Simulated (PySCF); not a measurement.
# C₄H₁₂PSi+: NMR shifts, electronic excitations and K edges in gas and solvents, part 2 of 2

PySCF 2.14.0. Atoms count from 0.

### 5 TDDFT and polarisability: PBE0/def2-SVPD

Job settings and geometry (Å):

```
{"job": {"kind": "uv", "xc": "PBE0", "basis": "def2-SVPD", "dynamic": true, "nstates": 6, "ntriplets": 0}, "charge": 1, "multiplicity": 1}
P      2.217395     0.097696    -0.376720
Si     1.264243     0.197495     1.749641
C     -0.572918     0.052771     1.508021
C     -1.056331    -1.142268     0.641498
C     -1.306071    -0.163287    -0.521664
C     -1.198238     1.016863     0.462911
H      1.968832    -1.100352    -1.081134
H      3.626756     0.199503    -0.354505
H      1.810485     1.125073    -1.255433
H      1.790870     1.516913     2.188589
H      1.963391    -0.950386     2.385378
H     -1.000627     0.108777     2.525471
H     -0.369093    -1.987577     0.473535
H     -1.990573    -1.560280     1.041747
H     -0.500979    -0.172844    -1.276620
H     -2.251917    -0.270766    -1.069821
H     -0.624508     1.905104     0.151374
H     -2.182870     1.370630     0.799163
```

Method: TDDFT PBE0/def2-SVPD, vertical, gas phase, core orbitals frozen in the response.

What it wrote:

```text
coarse grid: 15032 points
cycle   1  E = -789.3244376509  dE =  5.989e-01  |g| = 3.474e-01  |ddm| = 5.826e+00
cycle   2  E = -789.3170445846  dE =  7.393e-03  |g| = 4.057e-01  |ddm| = 1.796e+00
cycle   3  E = -789.3641184693  dE = -4.707e-02  |g| = 5.488e-02  |ddm| = 8.570e-01
cycle   4  E = -789.3648072391  dE = -6.888e-04  |g| = 1.975e-02  |ddm| = 2.308e-01
cycle   5  E = -789.3649135945  dE = -1.064e-04  |g| = 4.839e-03  |ddm| = 6.973e-02
cycle   6  E = -789.3649198218  dE = -6.227e-06  |g| = 1.153e-03  |ddm| = 1.377e-02
final grid: 133152 points
cycle   7  E = -789.4627923251  dE = -3.410e-05  |g| = 7.558e-03  |ddm| = 1.711e-01
cycle   8  E = -789.4627811421  dE =  1.118e-05  |g| = 1.003e-02  |ddm| = 3.064e-02
cycle   9  E = -789.4628077838  dE = -2.664e-05  |g| = 5.600e-04  |ddm| = 1.943e-02
cycle  10  E = -789.4628078626  dE = -7.877e-08  |g| = 1.672e-04  |ddm| = 2.146e-03
cycle  11  E = -789.4628078693  dE = -6.772e-09  |g| = 5.121e-05  |ddm| = 3.547e-04
cycle  12  E = -789.4628078700  dE = -6.626e-10  |g| = 1.190e-05  |ddm| = 1.450e-04
converged SCF energy = -789.4628078700

Static polarisability (au): isotropic 91.270, principal 80.992 91.712 101.106

Singlet excitations
state   eV       nm        f      main configurations
  1   6.3213    196.1   0.02693   H->L 0.94
  2   6.4491    192.3   0.00055   H->L+1 0.99
  3   6.5876    188.2   0.02656   H->L+2 0.92
  4   6.8225    181.7   0.00003   H-1->L 0.97
  5   6.8280    181.6   0.00073   H-2->L 0.97
  6   7.0375    176.2   0.00067   H-1->L+1 0.99
```

Run time: 51 s. Hardware: 1 thread, shared host.

Frontier orbitals and where they lie:

```tsv
orbital	eV	atoms
HOMO−3	-14.08	Si1 19 %, C5 13 %, C3 13 %
HOMO−2	-12.97	C4 23 %, C2 21 %, C3 14 %
HOMO−1	-12.95	C3 24 %, C5 24 %, C4 16 %
HOMO	-12.43	C2 18 %, Si1 12 %, C3 12 %
LUMO	-5.04	P0 38 %, Si1 19 %, H8 10 %
LUMO+1	-4.93	P0 49 %, H6 13 %, H8 13 %
LUMO+2	-4.75	P0 27 %, Si1 23 %, H7 18 %
```

With each of the 6 states as a Gaussian band of 0.4 eV half-width at 1/e, the curve within the window shown has maxima at 192 nm (ε 2,000) L/(mol cm). Beyond the last state computed it falls off for lack of states. The curve at chosen wavelengths:

| nm | ε (L/mol/cm) |
| --- | --- |
| 169 | 55 |
| 171 | 104 |
| 173 | 184 |
| 175 | 305 |
| 177 | 474 |
| 178 | 577 |
| 180 | 815 |
| 182 | 1083 |
| 184 | 1355 |
| 186 | 1605 |
| 188 | 1805 |
| 190 | 1933 |
| 192 | 1977 |
| 193 | 1967 |
| 195 | 1887 |
| 197 | 1739 |
| 199 | 1543 |
| 201 | 1320 |
| 203 | 1090 |
| 205 | 870 |
| 207 | 672 |
| 208 | 584 |
| 210 | 431 |
| 212 | 309 |
| 214 | 215 |
| 216 | 146 |

Further results of this job:

```tsv
property	computed
polarisability (Å³)	13.52
HOMO–LUMO gap (eV)	7.39
−ε(HOMO) (eV)	12.43
C6 with itself (au)	3284
```

### 6 Excited states and response: PBE0/def2-SVPD in cyclohexane

Same as in step 5 but for these lines:

```diff
@@ -1,2 +1,2 @@
-{"job": {"kind": "uv", "xc": "PBE0", "basis": "def2-SVPD", "dynamic": true, "nstates": 6, "ntriplets": 0}, "charge": 1, "multiplicity": 1}
+{"job": {"kind": "uv", "xc": "PBE0", "basis": "def2-SVPD", "solvent": "cyclohexane", "nstates": 6, "ntriplets": 0}, "charge": 1, "multiplicity": 1}
 P      2.217395     0.097696    -0.376720
```

With the program's defaults for keys left out, this is: TDDFT PBE0/def2-SVPD, vertical, IEF-PCM cyclohexane (non-equilibrium linear response), core orbitals frozen in the response.

What it wrote:

```text
coarse grid: 15032 points
cycle   1  E = -789.3724374251  dE =  5.512e-01  |g| = 3.371e-01  |ddm| = 5.822e+00
cycle   2  E = -789.3673170037  dE =  5.120e-03  |g| = 3.838e-01  |ddm| = 1.625e+00
cycle   3  E = -789.4085881384  dE = -4.127e-02  |g| = 5.286e-02  |ddm| = 7.939e-01
cycle   4  E = -789.4092306051  dE = -6.425e-04  |g| = 1.794e-02  |ddm| = 2.295e-01
cycle   5  E = -789.4093205686  dE = -8.996e-05  |g| = 4.074e-03  |ddm| = 6.326e-02
cycle   6  E = -789.4093247986  dE = -4.230e-06  |g| = 1.170e-03  |ddm| = 1.119e-02
final grid: 133152 points
cycle   7  E = -789.5071954910  dE = -3.394e-05  |g| = 7.558e-03  |ddm| = 1.712e-01
cycle   8  E = -789.5071850393  dE =  1.045e-05  |g| = 9.906e-03  |ddm| = 3.122e-02
cycle   9  E = -789.5072109740  dE = -2.593e-05  |g| = 5.483e-04  |ddm| = 1.981e-02
cycle  10  E = -789.5072110479  dE = -7.390e-08  |g| = 1.610e-04  |ddm| = 2.105e-03
cycle  11  E = -789.5072110541  dE = -6.213e-09  |g| = 4.968e-05  |ddm| = 3.444e-04
cycle  12  E = -789.5072110547  dE = -6.314e-10  |g| = 1.145e-05  |ddm| = 1.369e-04
converged SCF energy = -789.5072110547

Static polarisability (au): isotropic 103.826, principal 92.806 105.079 113.594

Singlet excitations
state   eV       nm        f      main configurations
  1   6.5112    190.4   0.02732   H->L 0.95
  2   6.7415    183.9   0.00100   H->L+1 0.99
  3   6.7804    182.9   0.04661   H->L+2 0.92
  4   7.0658    175.5   0.00643   H-2->L 0.92
  5   7.0838    175.0   0.00004   H-1->L 0.95
  6   7.2940    170.0   0.00173   H-1->L+2 0.93
```

Wall time 44 s (1 thread, shared host).

This run: HOMO -10.39 eV, LUMO -2.77 eV; lowest singlet 6.51 eV.

### 7 Excited states and response: PBE0/def2-SVPD in dimethylsulfoxide

Same as in step 6 but for these lines:

```diff
@@ -1,2 +1,2 @@
-{"job": {"kind": "uv", "xc": "PBE0", "basis": "def2-SVPD", "solvent": "cyclohexane", "nstates": 6, "ntriplets": 0}, "charge": 1, "multiplicity": 1}
+{"job": {"kind": "uv", "xc": "PBE0", "basis": "def2-SVPD", "solvent": "dimethylsulfoxide", "nstates": 6, "ntriplets": 0}, "charge": 1, "multiplicity": 1}
 P      2.217395     0.097696    -0.376720
```

Level: TDDFT PBE0/def2-SVPD, vertical, IEF-PCM dimethylsulfoxide (non-equilibrium linear response), core orbitals frozen in the response.

What it wrote:

```text
coarse grid: 15032 points
cycle   1  E = -789.4194953214  dE =  5.046e-01  |g| = 3.267e-01  |ddm| = 5.817e+00
cycle   2  E = -789.4162120408  dE =  3.283e-03  |g| = 3.619e-01  |ddm| = 1.466e+00
cycle   3  E = -789.4521862443  dE = -3.597e-02  |g| = 5.062e-02  |ddm| = 7.517e-01
cycle   4  E = -789.4527891612  dE = -6.029e-04  |g| = 1.564e-02  |ddm| = 2.253e-01
cycle   5  E = -789.4528588467  dE = -6.969e-05  |g| = 3.498e-03  |ddm| = 5.512e-02
cycle   6  E = -789.4528617588  dE = -2.912e-06  |g| = 1.127e-03  |ddm| = 8.741e-03
final grid: 133152 points
cycle   7  E = -789.5507320908  dE = -3.370e-05  |g| = 7.502e-03  |ddm| = 1.707e-01
cycle   8  E = -789.5507227402  dE =  9.351e-06  |g| = 9.669e-03  |ddm| = 3.195e-02
cycle   9  E = -789.5507474050  dE = -2.466e-05  |g| = 5.279e-04  |ddm| = 2.023e-02
cycle  10  E = -789.5507474727  dE = -6.772e-08  |g| = 1.523e-04  |ddm| = 2.081e-03
cycle  11  E = -789.5507474782  dE = -5.527e-09  |g| = 4.929e-05  |ddm| = 3.376e-04
cycle  12  E = -789.5507474788  dE = -6.257e-10  |g| = 1.078e-05  |ddm| = 1.322e-04
converged SCF energy = -789.5507474788

Static polarisability (au): isotropic 128.246, principal 118.576 130.898 135.264

Singlet excitations
state   eV       nm        f      main configurations
  1   6.7726    183.1   0.01710   H->L 0.96
  2   7.0888    174.9   0.04654   H->L+1 0.92
  3   7.1821    172.6   0.00129   H->L+2 0.99
  4   7.3764    168.1   0.02674   H-1->L 0.92
  5   7.4175    167.2   0.00002   H-2->L 0.98
  6   7.6261    162.6   0.00419   H-2->L+1 0.97
```

Run time: 45 s. Hardware: 1 thread, shared host.

Key values: HOMO -8.53 eV, LUMO -0.62 eV; lowest singlet 6.77 eV.

### 8 K-edge absorption: BHandHLYP/def2-SVPD+aug-pcX-1+pcseg-1

Same as in step 7 but for these lines:

```diff
@@ -1,2 +1,2 @@
-{"job": {"kind": "uv", "xc": "PBE0", "basis": "def2-SVPD", "solvent": "dimethylsulfoxide", "nstates": 6, "ntriplets": 0}, "charge": 1, "multiplicity": 1}
+{"job": {"kind": "xas", "xc": "BHandHLYP", "basis": {"default": "aug-pcX-1", "H": "pcseg-1", "Si": "def2-SVPD", "P": "def2-SVPD"}}, "charge": 1, "multiplicity": 1}
 P      2.217395     0.097696    -0.376720
```

Level: core-valence-separated TDA BHandHLYP/aug-pcX-1 H:pcseg-1 Si:def2-SVPD P:def2-SVPD, K edges, non-relativistic, gas phase.

What it wrote:

```text
coarse grid: 15032 points
cycle   1  E = -789.7536216290  dE =  7.770e-01  |g| = 3.471e-01  |ddm| = 4.626e+00
cycle   2  E = -789.7875878164  dE = -3.397e-02  |g| = 2.016e-01  |ddm| = 1.136e+00
cycle   3  E = -789.7990502021  dE = -1.146e-02  |g| = 6.214e-02  |ddm| = 4.400e-01
cycle   4  E = -789.7999487469  dE = -8.985e-04  |g| = 1.908e-02  |ddm| = 1.176e-01
cycle   5  E = -789.8000455088  dE = -9.676e-05  |g| = 3.604e-03  |ddm| = 3.646e-02
cycle   6  E = -789.8000490258  dE = -3.517e-06  |g| = 7.346e-04  |ddm| = 7.495e-03
final grid: 133152 points
cycle   7  E = -789.8775044343  dE = -5.340e-05  |g| = 2.939e-03  |ddm| = 7.818e-02
cycle   8  E = -789.8775046237  dE = -1.894e-07  |g| = 2.633e-03  |ddm| = 9.089e-03
cycle   9  E = -789.8775063238  dE = -1.700e-06  |g| = 2.433e-04  |ddm| = 3.624e-03
cycle  10  E = -789.8775063381  dE = -1.424e-08  |g| = 7.978e-05  |ddm| = 6.170e-04
cycle  11  E = -789.8775063396  dE = -1.515e-09  |g| = 1.924e-05  |ddm| = 1.456e-04
cycle  12  E = -789.8775063397  dE = -1.062e-10  |g| = 4.205e-06  |ddm| = 4.835e-05
converged SCF energy = -789.8775063397

C K edge
   eV          f      from atoms
  284.895   0.02533   C2
  285.160   0.01430   C4
  285.369   0.00231   C2
  285.554   0.00688   C3
  285.556   0.00692   C5
  285.620   0.01301   C5
  285.622   0.00688   C3
  285.685   0.00189   C4
  285.935   0.00071   C4
  286.098   0.00061   C5 C3
  286.100   0.00248   C3 C5
  286.115   0.00194   C2
  286.139   0.01428   C5
  286.143   0.01679   C3
  286.290   0.01642   C2
  286.295   0.01009   C4
  286.354   0.01187   C2
  286.489   0.01713   C4
  286.540   0.01212   C3
  286.542   0.01019   C4
```

Wall time 32 s (1 thread, shared host).

### 9 Comparing the runs: NMR shifts

Shifts (ppm) of some atoms, chosen among heavy atoms and hydrogens apart, means over like atoms, with basis size and wall time:

```tsv
run	C3	C4	C2	H15	H14	P0	Si1	functions	time
PBE0/pcSseg-1 in cyclohexane	24.2	23.6	15.9	2.35	1.46	98.6	-32.7	176	41 s
PBE0/pcSseg-1 in dimethylsulfoxide	24.7	23.2	16.2	2.01	1.82	103.5	-34.3	176	34 s
```

The continuum's effect on the ground state:

```tsv
solvent	ε	polarisation energy (Eh)
cyclohexane	2.02	-0.0454
dimethylsulfoxide	46.83	-0.0918
```

### 10 Run by run: electronic excitations

Excitations and ground-state properties, with basis size and wall time:

```tsv
run	lowest singlet (eV)	brightest (eV)	f	gap (eV)	α (Å³)	functions	time
PBE0/def2-SVPD	6.32	6.32	0.027	7.39	13.52	224	51 s
PBE0/def2-SVPD in cyclohexane	6.51	6.78	0.047	7.62	15.39	224	44 s
PBE0/def2-SVPD in dimethylsulfoxide	6.77	7.09	0.047	7.91	19.00	224	45 s
```

The continuum's effect on the ground state:

```tsv
solvent	ε	polarisation energy (Eh)
cyclohexane	2.02	-0.0448
dimethylsulfoxide	46.83	-0.0909
```

### 11 Results

What follows sums up all 2 parts.

| quantity | value |
| --- | --- |
| point group | Cs |
| rotational constants (main isotopes) | 3.15, 1.60, 1.31 GHz |
| 13C shifts against TMS (PBE0/pcSseg-1, cyclohexane, means over atoms taken as alike) | 24.2, 23.6, 15.9 ppm |
| 1H shifts against TMS (PBE0/pcSseg-1, cyclohexane, means over atoms taken as alike) | 5.29, 4.91, 3.02, 2.54, 2.35, 1.71, 1.46 ppm |
| 31P shifts against PH3 (PBE0/pcSseg-1, cyclohexane) | 98.6 ppm |
| 29Si shifts against TMS (PBE0/pcSseg-1, cyclohexane) | -32.7 ppm |
| lowest singlet (PBE0/def2-SVPD) | 6.32 eV (196 nm), f = 0.027 |
| C K edge | first line 284.89 eV, strongest 284.89 eV (f = 0.025) |
| range of the shift of P0 | 98.6 to 103.5 ppm |
| range of the lowest singlet | 6.32 to 6.77 eV |

What this shows: The optimisation took 10 steps and gained 0.200 eV; among the close pairs (by a distance rule), P0–Si1 changed most, from 2.370 to 2.332 Å. At PBE0/pcSseg-1: The largest span, 117 ppm, is at Si1, where the paramagnetic term is -495 ppm. The first singlet state (HOMO→LUMO 0.94) lies at 6.32 eV and is weak. At the C edge the strongest single line lifts a 1s electron of C2 into several orbitals, led by LUMO+2 (weight 0.43), and it is the first line. Absolute edge energies from this method are off by several eV; spacings are better. In ppm, P0 moves most: its shift spreads over 4.9 ppm, from 98.6 (PBE0/pcSseg-1 in cyclohexane) to 103.5 (PBE0/pcSseg-1 in dimethylsulfoxide). Part of that comes from the computed reference. The continuum holds electrostatics alone: no hydrogen bonds to the solvent, and the gas-phase geometry is kept. The lowest singlet runs from 6.32 eV (PBE0/def2-SVPD) to 6.77 eV (PBE0/def2-SVPD in dimethylsulfoxide), while the orbital gap spans 7.39 to 7.91 eV. The lowest state need not be the same one in every run.
